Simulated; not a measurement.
# ZnIn2Cl4: further runs on a relaxed guess, part 2 of 3

Aim: for this structure of ZnIn2Cl4, compute bands, density of states and charges, tighten the relaxation, test it by its phonons and get the carriers' masses.

DFT PBE, scalar-relativistic, plane waves, PAW. The steps go on from the part before.

### Step 4. A stricter relaxation, on the response runs' mesh and smearing

Input file input.yaml:

```yaml
crystal:
  lattice:
    - [-3.7232842, 3.7232842, 4.0981992]
    - [3.7232842, -3.7232842, 4.0981992]
    - [3.7232842, 3.7232842, -4.0981992]
  atoms:
    - { symbol: Zn, position: [0.0, 0.0, 0.0] }
    - { symbol: In, position: [0.75, 0.25, 0.5] }
    - { symbol: In, position: [0.25, 0.75, 0.5] }
    - { symbol: Cl, position: [0.2240225, 0.2240225, 0.448045] }
    - { symbol: Cl, position: [0.2240225, 0.7759775, 0.0] }
    - { symbol: Cl, position: [0.7759775, 0.7759775, 0.551955] }
    - { symbol: Cl, position: [0.7759775, 0.2240225, 0.0] }
basis:
  ecutwfc: 420
kpoints:
  mp_grid: { grid: [6, 6, 6] }
hamiltonian:
  xc: pbe
scf:
  occupations: { method: fixed }
output:
  forces: true
  stress: true
  eigenvalues: true
relax:
  adjacent_minimum: "off"
  f_tol: 0.001
  max_steps: 60
  cell: { stress_tol: 0.01 }
```

Started as:

```bash
$ dft run input.yaml --threads 4 --pin off --max-ram 8192MiB --backend cpu --events-out ev --progress --plain --runs-dir out
```

Log:

```text
Warning: RAYON_NUM_THREADS=4 ignored (pool sized by the plan → 4); use --threads N
Engine: dft, aarch64-unknown-linux-gnu
Pseudopotentials: kind: paw
Pseudopotential: Zn, paw, valence charge 12, recommended cutoff 420 eV (normal), Zn.paw
Pseudopotential: In, paw, valence charge 13, recommended cutoff 420 eV (normal), In.paw
Pseudopotential: Cl, paw, valence charge 7, recommended cutoff 420 eV (normal), Cl.paw
Functional definition: PBE
  parameter kappa = 0.804
  parameter beta = 0.06672455060314922
  exchange = pbe_x(kappa = kappa, mu = beta*pi^2/3)
  correlation = pbe_c(beta = beta)
Crystal: 7 atoms, lattice volume = 227.251 Å³
Basis set: ecut = 420 eV, 4453 PW (Γ), exchange–correlation on 90×90×90 points (8 copies of the dense FFT grid, shifted against one another)
Bands: 40, of which v1, the nominal top of the filled ones, is band 33 counted from 1 (32 counted from 0)
Symmetry: 16 space group operations
Space group: I4/mmm (ITA 139), of the structure as read, at distance tolerance 6.1e-5 Å
k-points: 30 of 216
Non-local potential: Zn, projectors of the file, l = 0: 2, l = 1: 2, l = 2: 3, l = 3: 1
Non-local potential: In, projectors of the file, l = 0: 2, l = 1: 2, l = 2: 2, l = 3: 2
Non-local potential: Cl, projectors of the file, l = 0: 2, l = 1: 2, l = 2: 2
PAW form: soft (Blöchl's): semilocal exchange-correlation on the pseudo side does not see the compensation charge
PAW one-centre angular grid: Zn, 590 points (default); XC on 64 Gauss nodes
PAW one-centre angular grid: In, 590 points (default); XC on 64 Gauss nodes
PAW one-centre angular grid: Cl, 110 points (default); XC on 64 Gauss nodes
Initial density: superposition of atomic densities (neutral atoms: chi_scale 0, normalization atom), corrected by the library's trained network
Initial wavefunctions: pseudopotential atomic-orbital guess
Functional: x = pbe(κ = 0.804, μ = 0.2195149727645171), c = pbe(β = 0.06672455060314922)
SCF iter   1: F=—  HF=-18838.971944 eV  |F-HF|=—  |Δ(HF+E_count)|=         —  Δρ=1.91e-3  dr2=3.21e-2  ethr=1.77e-3  ⟨swp⟩=5.0  Hψ=4620  notcnv=0  defer=126
preconditioner: auto → Resta (q_TF=auto, 2.220 Å⁻¹)  ε∞=3.9  [insulator: Δε(μ)=2.226 eV  Ē_g=11.824 eV  n_scr=42 (ndim 8)  ℏωp=20.0 eV  f_vac=0.158  ε∞_Penn≈3.9]
SCF iter   2: F=—  HF=-18838.964148 eV  |F-HF|=—  |Δ(HF+E_count)|=   7.80e-3  Δρ=9.81e-4  dr2=6.86e-3  ethr=4.86e-5  ⟨swp⟩=2.2  Hψ=2283  notcnv=0  defer=149
SCF iter   3: F=—  HF=-18838.963809 eV  |F-HF|=—  |Δ(HF+E_count)|=   3.39e-4  Δρ=7.46e-4  dr2=2.23e-3  ethr=1.04e-5  ⟨swp⟩=2.3  Hψ=1792  notcnv=0  defer=150
SCF iter   4: F=—  HF=-18838.963587 eV  |F-HF|=—  |Δ(HF+E_count)|=   2.23e-4  Δρ=2.40e-4  dr2=3.77e-4  ethr=3.38e-6  ⟨swp⟩=2.3  Hψ=1790  notcnv=0  defer=149
SCF iter   5: F=—  HF=-18838.963764 eV  |F-HF|=—  |Δ(HF+E_count)|=   1.77e-4  Δρ=7.36e-5  dr2=3.91e-5  ethr=5.72e-7  ⟨swp⟩=2.0  Hψ=1780  notcnv=0  defer=146
SCF iter   6: F=—  HF=-18838.963747 eV  |F-HF|=—  |Δ(HF+E_count)|=   1.69e-5  Δρ=1.90e-5  dr2=1.68e-6  ethr=5.92e-8  ⟨swp⟩=2.0  Hψ=1640  notcnv=0  defer=76
SCF iter   7: F=—  HF=-18838.963748 eV  |F-HF|=—  |Δ(HF+E_count)|=   6.33e-7  Δρ=9.73e-6  dr2=2.45e-7  ethr=2.54e-9  ⟨swp⟩=2.0  Hψ=1728  notcnv=0  defer=80
SCF iter   8: F=-18838.963748 eV  HF=-18838.963748 eV  |F-HF|=5.05e-9  |Δ(HF+E_count)|=   2.29e-8  Δρ=1.72e-6  dr2=9.29e-9  ethr=1.52e-10  ⟨swp⟩=10.7  Hψ=6153  notcnv=0
SCF 1 converged in 8 iterations: F = -18838.963748 eV  dr2 = 9.29e-9
relax step   1: F+E_penalty+E_count = -18838.96374790 eV  Δ(F+E_penalty+E_count) = +0.000e0 eV  max|allowed force component| = 2.661e-3 eV/Å  Δτ_max = 0.0000 Å  P = -0.009 GPa  Ω = 227.251 Å³  (8 SCF iters, dr2 threshold 1.00e-7 eV, accepted)
Crystal: 7 atoms, lattice volume = 227.238 Å³
Initial density: handed on by an earlier stage of this run
Initial wavefunctions: those handed on with the density
iter 1 solved again at ethr=1.02e-9 eV; its pass at ethr=3.10e-3 eV (dr2=6.72e-7 eV) is discarded
SCF iter   1: F=—  HF=-18838.963753 eV  |F-HF|=—  |Δ(HF+E_count)|=         —  Δρ=1.68e-5  dr2=2.95e-7  ethr=1.02e-9  ⟨swp⟩=3.0  Hψ=4843  notcnv=0  defer=2
preconditioner: auto → Resta (q_TF=auto, 2.220 Å⁻¹)  ε∞=3.9  [insulator: Δε(μ)=2.245 eV  Ē_g=11.846 eV  n_scr=42 (ndim 8)  ℏωp=20.0 eV  f_vac=0.160  ε∞_Penn≈3.9]
SCF iter   2: F=—  HF=-18838.963755 eV  |F-HF|=—  |Δ(HF+E_count)|=   2.54e-6  Δρ=9.09e-6  dr2=8.77e-8  ethr=4.48e-10  ⟨swp⟩=1.9  Hψ=1298  notcnv=0  defer=2
SCF iter   3: F=—  HF=-18838.963755 eV  |F-HF|=—  |Δ(HF+E_count)|=   7.28e-9  Δρ=1.28e-6  dr2=2.75e-9  ethr=1.33e-10  ⟨swp⟩=2.7  Hψ=1978  notcnv=0  defer=2
SCF iter   4: F=—  HF=-18838.963755 eV  |F-HF|=—  |Δ(HF+E_count)|=  2.51e-10  Δρ=6.79e-7  dr2=7.35e-10  ethr=1.00e-12  ⟨swp⟩=8.0  Hψ=5931  notcnv=0
SCF iter   5: F=-18838.963755 eV  HF=-18838.963755 eV  |F-HF|=1.38e-10  |Δ(HF+E_count)|=  3.64e-12  Δρ=2.54e-7  dr2=9.72e-11  ethr=1.00e-12  ⟨swp⟩=4.2  Hψ=3870  notcnv=0
SCF 2 converged in 5 iterations: F = -18838.963755 eV  dr2 = 9.72e-11
relax step   2: F+E_penalty+E_count = -18838.96375548 eV  Δ(F+E_penalty+E_count) = -7.580e-6 eV  max|allowed force component| = 7.623e-4 eV/Å  Δτ_max = 0.0005 Å  P = -0.003 GPa  Ω = 227.238 Å³  energy of the carried Pulay correction = +1.791e-6 eV  (5 SCF iters, dr2 threshold 4.43e-10 eV, accepted)
Initial wavefunctions: pseudopotential atomic-orbital guess (no wavefunctions were taken with the density)
iter 1 solved again at ethr=2.88e-8 eV; its pass at ethr=3.10e-3 eV (dr2=1.90e-5 eV) is discarded
SCF iter   1: F=—  HF=-18838.963783 eV  |F-HF|=—  |Δ(HF+E_count)|=         —  Δρ=4.80e-7  dr2=2.22e-10  ethr=2.88e-8  ⟨swp⟩=3.1  Hψ=7898  notcnv=0  defer=149
eigensolver tolerance schedule: the retry pair's looser diagonalisation over-reported the residual by 85638.14 of it (diagonalisation noise at 3.86 of the residual, at the tolerance the schedule requests for it); recorded, not acted on — ethr = c·dr2/N_el stays at c = 1.0e-1
preconditioner: auto → Resta (q_TF=auto, 2.220 Å⁻¹)  ε∞=3.9  [insulator: Δε(μ)=2.245 eV  Ē_g=11.849 eV  n_scr=42 (ndim 8)  ℏωp=20.0 eV  f_vac=0.160  ε∞_Penn≈3.9]
SCF iter   2: F=—  HF=-18838.963753 eV  |F-HF|=—  |Δ(HF+E_count)|=   2.98e-5  Δρ=2.19e-7  dr2=7.33e-11  ethr=1.00e-12  ⟨swp⟩=3.2  Hψ=3120  notcnv=0  defer=131
SCF iter   3: F=—  HF=-18838.963753 eV  |F-HF|=—  |Δ(HF+E_count)|=  4.73e-11  Δρ=1.50e-7  dr2=3.36e-11  ethr=1.00e-12  ⟨swp⟩=2.0  Hψ=1301  notcnv=0  defer=131
SCF iter   4: F=—  HF=-18838.963753 eV  |F-HF|=—  |Δ(HF+E_count)|=  2.55e-11  Δρ=3.63e-8  dr2=4.10e-12  ethr=1.00e-12  ⟨swp⟩=1.0  Hψ=1151  notcnv=0  defer=131
SCF iter   5: F=-18838.963753 eV  HF=-18838.963753 eV  |F-HF|=7.28e-12  |Δ(HF+E_count)|=  7.28e-12  Δρ=2.09e-8  dr2=6.81e-13  ethr=1.00e-12  ⟨swp⟩=11.7  Hψ=6886  notcnv=0
SCF 3 converged in 5 iterations: F = -18838.963753 eV  dr2 = 6.81e-13
relax step   3: F+E_penalty+E_count = -18838.96375314 eV  Δ(F+E_penalty+E_count) = +2.336e-6 eV  max|allowed force component| = 7.619e-4 eV/Å  Δτ_max = 0.0000 Å  P = -0.003 GPa  Ω = 227.238 Å³  stress off target by 7.31e-3 GPa  SCF on the basis re-selected at this cell (its energy is not comparable with the rows above)  (5 SCF iters)
basis re-selected at this cell: Δ(F+E_penalty+E_count) = +2.336e-6 eV, ΔP = +0.000 GPa vs the last step (what re-selecting the basis moved, of the pressure what is left beyond the Pulay correction that the steps carried, after the strain that the cell walked since its last selection, with what the two solves' SCF thresholds leave and, on support functions, any second-order correction that the steps lacked; it is no measure of the basis error at this ecutwfc). This SCF's stress stands 7.31e-3 GPa from its target on what of the cell is left free (relax.cell.stress_tol is 1.00e-2 GPa) and its largest allowed force component is 7.62e-4 eV/Å (relax.f_tol is 1.00e-3 eV/Å): within both
SCF converged after 5 iterations
Free energy (F): -18838.963753 eV
Harris-Foulkes:  -18838.963753 eV  (|F-HF|=7.28e-12)
Internal energy: -18838.963753 eV  (E = F + TS)
E sigma→0 (E₀):  -18838.963753 eV
Fermi energy:    2.496430 eV
--- Per-component energies (eV) ---
  E_band       = -344.188192
  E_kinetic    = 1247.755430
  E_local      = -6513.076509  (includes V_loc(G=0)·N_el)
  E_nonlocal   = 1463.487057
  E_hartree    = 2584.502418
  E_xc         = -995.335180
  E_vxc        = -735.631710  (∫ρ·V_xc dr)
  E_paw        = -12765.087457  (= ΣΔE_a)
  E_vpaw       = -975.727367  (= ΣTr[D̂ρ^β])
  E_aug_tail   = 0.000060  (compensation charges beyond the density's cutoff)
  E_ewald      = -3861.209571
  E_smearing   = -0.000000  (= −TS)
  E_closure    = -0.000000  (closes the sum)
  Σ components = -18838.963753   (vs F -18838.963753, Δ=0.00e0)
--- Forces (eV/Å), atoms counted from 1 ---
  atom   1  Zn     0.00000000     0.00000000     0.00000000
  atom   2  In    -0.00000000    -0.00000000     0.00000000
  atom   3  In     0.00000000     0.00000000    -0.00000000
  atom   4  Cl    -0.00076187    -0.00076187     0.00000000
  atom   5  Cl     0.00076187    -0.00076187     0.00000000
  atom   6  Cl     0.00076187     0.00076187     0.00000000
  atom   7  Cl    -0.00076187     0.00076187    -0.00000000
  max |Σ_I F_I| component: 1.73e-18 eV/Å
--- Stress (GPa, compression-positive) ---
       -0.001385      -0.000000      -0.000000
       -0.000000      -0.001385       0.000000
       -0.000000       0.000000      -0.007311
  P = ⅓ Tr σ = -0.0034 GPa (-0.034 kbar)
--- Band table (eV; the first three rows and the last of 30) ---
  k-point 0: bands = ["-12.0993", "-11.6806", "-11.6806", "-11.5209", "-10.6772", "-10.6543", "-10.6543", "-10.6448", "-10.6382", "-10.6382", "-10.6276", "-10.5881", "-10.5862", "-10.5862", "-3.9169", "-3.8373", "-3.7487", "-3.7487", "-3.6890", "-2.1046", "-1.0839", "-1.0839", "-0.9610", "-0.2933", "-0.2933", "-0.2432", "0.0527", "0.2539", "0.5443", "0.5443", "0.8559", "1.1982", "1.4421", "5.2784", "6.2934", "6.9854", "7.6649", "7.6649", "7.7876", "7.7876"]
  k-point 1: bands = ["-12.0790", "-11.6912", "-11.6704", "-11.5225", "-10.6771", "-10.6546", "-10.6540", "-10.6458", "-10.6388", "-10.6381", "-10.6279", "-10.6035", "-10.5974", "-10.5875", "-3.9065", "-3.8462", "-3.7502", "-3.7458", "-3.6851", "-2.0763", "-1.1410", "-1.0200", "-0.8497", "-0.6434", "-0.5191", "-0.3963", "0.1817", "0.4468", "0.7605", "0.8331", "1.0174", "1.0955", "1.3453", "5.4545", "6.3956", "6.7499", "7.1548", "7.4595", "7.6944", "7.8553"]
  k-point 2: bands = ["-12.0336", "-11.7165", "-11.6490", "-11.5262", "-10.6771", "-10.6556", "-10.6536", "-10.6481", "-10.6401", "-10.6385", "-10.6381", "-10.6283", "-10.6160", "-10.5901", "-3.8862", "-3.8633", "-3.7532", "-3.7401", "-3.6778", "-2.0032", "-1.3781", "-0.9721", "-0.8651", "-0.6167", "-0.5637", "-0.5294", "0.2111", "0.4009", "0.7540", "0.8404", "1.0633", "1.4540", "1.7652", "5.6762", "6.3532", "6.4961", "6.5848", "6.7730", "7.7504", "8.1025"]
  k-point 29: bands = ["-12.0124", "-11.6960", "-11.6960", "-11.4116", "-10.6767", "-10.6579", "-10.6579", "-10.6535", "-10.6531", "-10.6524", "-10.6484", "-10.6406", "-10.6406", "-10.6299", "-3.8950", "-3.8361", "-3.7443", "-3.7371", "-3.7371", "-2.2140", "-2.2056", "-1.8248", "-0.8507", "-0.8507", "0.2346", "0.6799", "0.6799", "0.7335", "0.7335", "1.1527", "1.4002", "2.3454", "2.4964", "4.7417", "5.6143", "5.6143", "5.9916", "6.1830", "6.1830", "7.5776"]
--- Relaxed structure (2 steps of the walk, 2 accepted, 1 SCFs on fresh bases) ---
  F+E_penalty+E_count = -18838.96375314 eV   max|allowed force component| = 7.619e-4 eV/Å   (the final SCF, on the basis selected at the relaxed cell)
  cell:  # Å, volume = 227.2383 Å³
    - [-3.7235788757519166, 3.7235788757519166, 4.097325792261162]
    - [3.7235788757519166, -3.7235788757519166, 4.097325792261162]
    - [3.7235788757519166, 3.7235788757519166, -4.097325792261162]
  atoms:
    - { symbol: Zn, position: [5.0205830242463845e-36, 5.0205830242463845e-36, 1.7439150883301992e-70] }
    - { symbol: In, position: [0.75, 0.25, 0.49999999999999994] }
    - { symbol: In, position: [0.25, 0.75, 0.49999999999999994] }
    - { symbol: Cl, position: [0.22397339477026101, 0.22397339477026101, 0.44794678954052203] }
    - { symbol: Cl, position: [0.22397339477026107, 0.7760266052297389, 0.0] }
    - { symbol: Cl, position: [0.7760266052297389, 0.7760266052297389, 0.5520532104594779] }
    - { symbol: Cl, position: [0.7760266052297389, 0.22397339477026107, 0.0] }
```

It took 9.8 s on 4 threads of Arm Neoverse V2, shared host; peak memory 0.72 GiB.

Relaxation path:

```
step  energy from step 1 (eV/cell)  largest force component (eV/Å)  pressure (GPa)  volume (Å³)
   1                        0.0000                          0.0027           -0.01       227.25
   2                        0.0000                          0.0008            0.00       227.24
   3                        0.0000                          0.0008            0.00       227.24
```

Step 1 is the start. Step 3 repeats the geometry before it on a plane-wave basis chosen anew for that cell, so its energy need not be comparable with the rows above.

Lengths and angles in the start's conventional setting:

|  | before | after | change |
| --- | --- | --- | --- |
| a (Å) | 7.447 | 7.447 | 0.0 % |
| b (Å) | 7.447 | 7.447 | 0.0 % |
| c (Å) | 8.196 | 8.195 | 0.0 % |
| volume (Å³/atom) | 32.46 | 32.46 | 0.0 % |
| shortest distance (Å) | 2.359 | 2.359 | 0.0 % |
| space group (0.01 Å) | I4/mmm | I4/mmm | same |

The run keeps the 16 symmetry operations of the start, so it could not have lowered the symmetry.

[end of part 2 of 3]
